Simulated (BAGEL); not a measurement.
**UHF/3-21G (density fitting with qzvpp-jkfit) run of C2H7BN (SMILES B[N]CC)**

Aim: the energy change on altering one bond length of C2H7BN at UHF/3-21G (density fitting with qzvpp-jkfit), from 2 runs. 

Program for the calculation: BAGEL 1.2.2.

3 further runs of the same task are left out: 3 set aside as unsound or not needed.

## Step 1: Starting point

The species is C2H7BN (11 atoms), meant as a doublet with charge 0. SMILES: `B[N]CC`. Geometry: relaxed at PBE0-D4/def2-TZVP. This is one conformer, not always the lowest.

Bond lengths: B1–N2 1.333 Å, N2–C3 1.393 Å, C3–C4 1.521 Å, B1–H5 1.204 Å, B1–H6 1.210 Å, C3–H7 1.099 Å, C3–H8 1.104 Å, C4–H9 1.092 Å, C4–H10 1.091 Å, C4–H11 1.091 Å. Some angles: B1–N2–C3 164.9°, N2–C3–C4 114.2°, N2–B1–H5 121.1°, N2–B1–H6 118.7°, N2–C3–H7 109.6°, N2–C3–H8 107.3°, C4–C3–H7 110.5°, C4–C3–H8 109.9°, C3–C4–H9 110.3°, C3–C4–H10 110.6°.

## Step 2: A single-point energy at UHF/3-21G (density fitting with qzvpp-jkfit)

Contents of input.json:

```json
{ "bagel": [

{
  "title": "molecule",
  "basis": "3-21g",
  "df_basis": "qzvpp-jkfit",
  "angstrom": true,
  "geometry": [
    { "atom": "B", "xyz": [   -0.551000,    2.050400,    0.161600 ] },
    { "atom": "N", "xyz": [   -0.413000,    0.769000,   -0.178600 ] },
    { "atom": "C", "xyz": [    0.060700,   -0.456200,   -0.643000 ] },
    { "atom": "C", "xyz": [    0.405700,   -1.447700,    0.457300 ] },
    { "atom": "H", "xyz": [   -1.575600,    2.458300,    0.643800 ] },
    { "atom": "H", "xyz": [    0.377100,    2.804600,   -0.022800 ] },
    { "atom": "H", "xyz": [   -0.667100,   -0.893200,   -1.341400 ] },
    { "atom": "H", "xyz": [    0.954300,   -0.250200,   -1.257500 ] },
    { "atom": "H", "xyz": [    0.781100,   -2.378300,    0.025900 ] },
    { "atom": "H", "xyz": [   -0.476800,   -1.677900,    1.056700 ] },
    { "atom": "H", "xyz": [    1.169900,   -1.036000,    1.118600 ] }
  ]
},
{
  "title": "uhf",
  "nopen": 1
},
{
  "title": "print",
  "file": "orbitals.molden",
  "orbitals": true
}

]}
```

Started as:

```bash
$ BAGEL_NUM_THREADS=1 BAGEL input.json > input.out
```

Output:

```text
* using 1 threads per process

  ===============================================================
  ===============================================================

  *** Geometry ***

  { "atom" : "B", "xyz" : [     -1.041239,      3.874694,      0.305380 ] },
  { "atom" : "N", "xyz" : [     -0.780457,      1.453199,     -0.337505 ] },
  { "atom" : "C", "xyz" : [      0.114706,     -0.862093,     -1.215094 ] },
  { "atom" : "C", "xyz" : [      0.766662,     -2.735757,      0.864172 ] },
  { "atom" : "H", "xyz" : [     -2.977452,      4.645514,      1.216606 ] },
  { "atom" : "H", "xyz" : [      0.712616,      5.299926,     -0.043086 ] },
  { "atom" : "H", "xyz" : [     -1.260636,     -1.687903,     -2.534879 ] },
  { "atom" : "H", "xyz" : [      1.803366,     -0.472809,     -2.376331 ] },
  { "atom" : "H", "xyz" : [      1.476065,     -4.494336,      0.048944 ] },
  { "atom" : "H", "xyz" : [     -0.901021,     -3.170771,      1.996874 ] },
  { "atom" : "H", "xyz" : [      2.210791,     -1.957756,      2.113848 ] },

  Number of auxiliary basis functions:      428

  Since a DF basis is specified, we compute 2- and 3-index integrals:
    o Being stored without compression. Storage requirement is 0.009 GB

  Number of basis functions:       50
  Number of electrons      :       31

    * METHOD: MOLECULE                             0.11

  *** Open-shell HF ***

  === Nuclear Repulsion ===
   109.5520094550

      * DIIS with orbital gradients will be used.

  === UHF iteration (3-21g) ===
      0       -157.88880314          0.04517554           0.04
      1       -157.98987809          0.02503198           0.04
      2       -158.01760796          0.01562290           0.04
      3       -158.03020699          0.00264495           0.04
      4       -158.03253417          0.00084121           0.04
      5       -158.03285025          0.00029826           0.04
      6       -158.03298348          0.00008014           0.04
      7       -158.03302544          0.00005873           0.04
      8       -158.03306044          0.00004296           0.04
      9       -158.03307459          0.00002487           0.04
     10       -158.03307576          0.00001281           0.04
     11       -158.03307561          0.00000869           0.04
     12       -158.03307587          0.00000625           0.04
     13       -158.03307625          0.00000365           0.04
     14       -158.03307632          0.00000229           0.04
     15       -158.03307634          0.00000153           0.03
     16       -158.03307635          0.00000078           0.04
     17       -158.03307635          0.00000041           0.04
     18       -158.03307635          0.00000027           0.04
     19       -158.03307635          0.00000021           0.04
     20       -158.03307635          0.00000015           0.04
     21       -158.03307635          0.00000008           0.04
     22       -158.03307635          0.00000005           0.04
     23       -158.03307635          0.00000003           0.04
     24       -158.03307635          0.00000002           0.03
     25       -158.03307635          0.00000001           0.04
     26       -158.03307635          0.00000001           0.04
    * SCF iteration converged.

    * S^2 (UHF) is 0.7828

    * Permanent dipole moment:
           (   -0.270483,     0.878384,     0.279348) a.u.

    * METHOD: UHF                                  1.03

    * METHOD: PRINT                                0.00

  ===============================================================
```

It took 1.3 s on 1 thread of Arm Neoverse V2, shared host; peak memory 0.081 GiB.

## Step 3: The distorted shape, same level

Contents of input.json:

```json
{ "bagel": [

{
  "title": "molecule",
  "basis": "3-21g",
  "df_basis": "qzvpp-jkfit",
  "angstrom": true,
  "geometry": [
    { "atom": "B", "xyz": [      -0.397280,       1.989203,       0.089256 ] },
    { "atom": "N", "xyz": [      -0.259280,       0.707803,      -0.250944 ] },
    { "atom": "C", "xyz": [       0.214420,      -0.517397,      -0.715344 ] },
    { "atom": "C", "xyz": [       0.559420,      -1.508897,       0.384956 ] },
    { "atom": "H", "xyz": [      -1.575600,       2.458300,       0.643800 ] },
    { "atom": "H", "xyz": [       0.530820,       2.743403,      -0.095144 ] },
    { "atom": "H", "xyz": [      -0.513380,      -0.954397,      -1.413744 ] },
    { "atom": "H", "xyz": [       1.108020,      -0.311397,      -1.329844 ] },
    { "atom": "H", "xyz": [       0.934820,      -2.439497,      -0.046444 ] },
    { "atom": "H", "xyz": [      -0.323080,      -1.739097,       0.984356 ] },
    { "atom": "H", "xyz": [       1.323620,      -1.097197,       1.046256 ] }
  ]
},

{
  "title": "uhf",
  "nopen": 1
},

{
  "title": "print",
  "file": "orbitals.molden",
  "orbitals": true
}

]}
```

Started as:

```bash
$ BAGEL_NUM_THREADS=1 BAGEL input.json > input.out
```

Output:

```text
* using 1 threads per process

  ===============================================================
  ===============================================================

  *** Geometry ***

  { "atom" : "B", "xyz" : [     -0.750750,      3.759049,      0.168669 ] },
  { "atom" : "N", "xyz" : [     -0.489968,      1.337554,     -0.474215 ] },
  { "atom" : "C", "xyz" : [      0.405195,     -0.977739,     -1.351804 ] },
  { "atom" : "C", "xyz" : [      1.057151,     -2.851402,      0.727461 ] },
  { "atom" : "H", "xyz" : [     -2.977452,      4.645514,      1.216606 ] },
  { "atom" : "H", "xyz" : [      1.003104,      5.184280,     -0.179796 ] },
  { "atom" : "H", "xyz" : [     -0.970148,     -1.803549,     -2.671589 ] },
  { "atom" : "H", "xyz" : [      2.093854,     -0.588455,     -2.513041 ] },
  { "atom" : "H", "xyz" : [      1.766554,     -4.609981,     -0.087766 ] },
  { "atom" : "H", "xyz" : [     -0.610533,     -3.286417,      1.860163 ] },
  { "atom" : "H", "xyz" : [      2.501279,     -2.073402,      1.977137 ] },

  Number of auxiliary basis functions:      428

  Since a DF basis is specified, we compute 2- and 3-index integrals:
    o Being stored without compression. Storage requirement is 0.009 GB

  Number of basis functions:       50
  Number of electrons      :       31

    * METHOD: MOLECULE                             0.11

  *** Open-shell HF ***

  === Nuclear Repulsion ===
   109.0635062508

      * DIIS with orbital gradients will be used.

  === UHF iteration (3-21g) ===
      0       -157.86956099          0.04632674           0.04
      1       -157.97150608          0.02713517           0.04
      2       -158.00190242          0.01743889           0.04
      3       -158.01745991          0.00277959           0.04
      4       -158.02015482          0.00093204           0.04
      5       -158.02054282          0.00033521           0.04
      6       -158.02069931          0.00008279           0.04
      7       -158.02074592          0.00005974           0.04
      8       -158.02078326          0.00004373           0.04
      9       -158.02079893          0.00002557           0.04
[... 14 lines of this table left out ...]
     24       -158.02080114          0.00000004           0.04
     25       -158.02080114          0.00000002           0.04
     26       -158.02080114          0.00000001           0.04
     27       -158.02080114          0.00000001           0.04
    * SCF iteration converged.

    * S^2 (UHF) is 0.7883

    * Permanent dipole moment:
           (   -0.364463,     0.923661,     0.322211) a.u.

    * METHOD: UHF                                  1.23

    * METHOD: PRINT                                0.00

  ===============================================================
```

Wall time 1.5 s (1 thread of Arm Neoverse V2, shared host); peak memory 0.081 GiB.

## Step 4: Outcome

Level: UHF/3-21G (density fitting with qzvpp-jkfit).

| quantity | value |
| --- | --- |
| first shape: total energy | -158.03308 Eh |
| first shape: dipole moment | 2.44 D |
| first shape: ⟨S²⟩ | 0.783 |
| distorted shape: total energy | -158.02080 Eh |
| distorted shape: dipole moment | 2.65 D |
| distorted shape: ⟨S²⟩ | 0.788 |
| energy change with the B1–H5 bond stretched from 1.204 to 1.384 Å | 0.334 eV |

In words: With the B1–H5 bond stretched from 1.204 to 1.384 Å the energy rises by 0.33 eV (32.2 kJ/mol). The first shape isn't relaxed at this level, so the change isn't measured from a minimum.
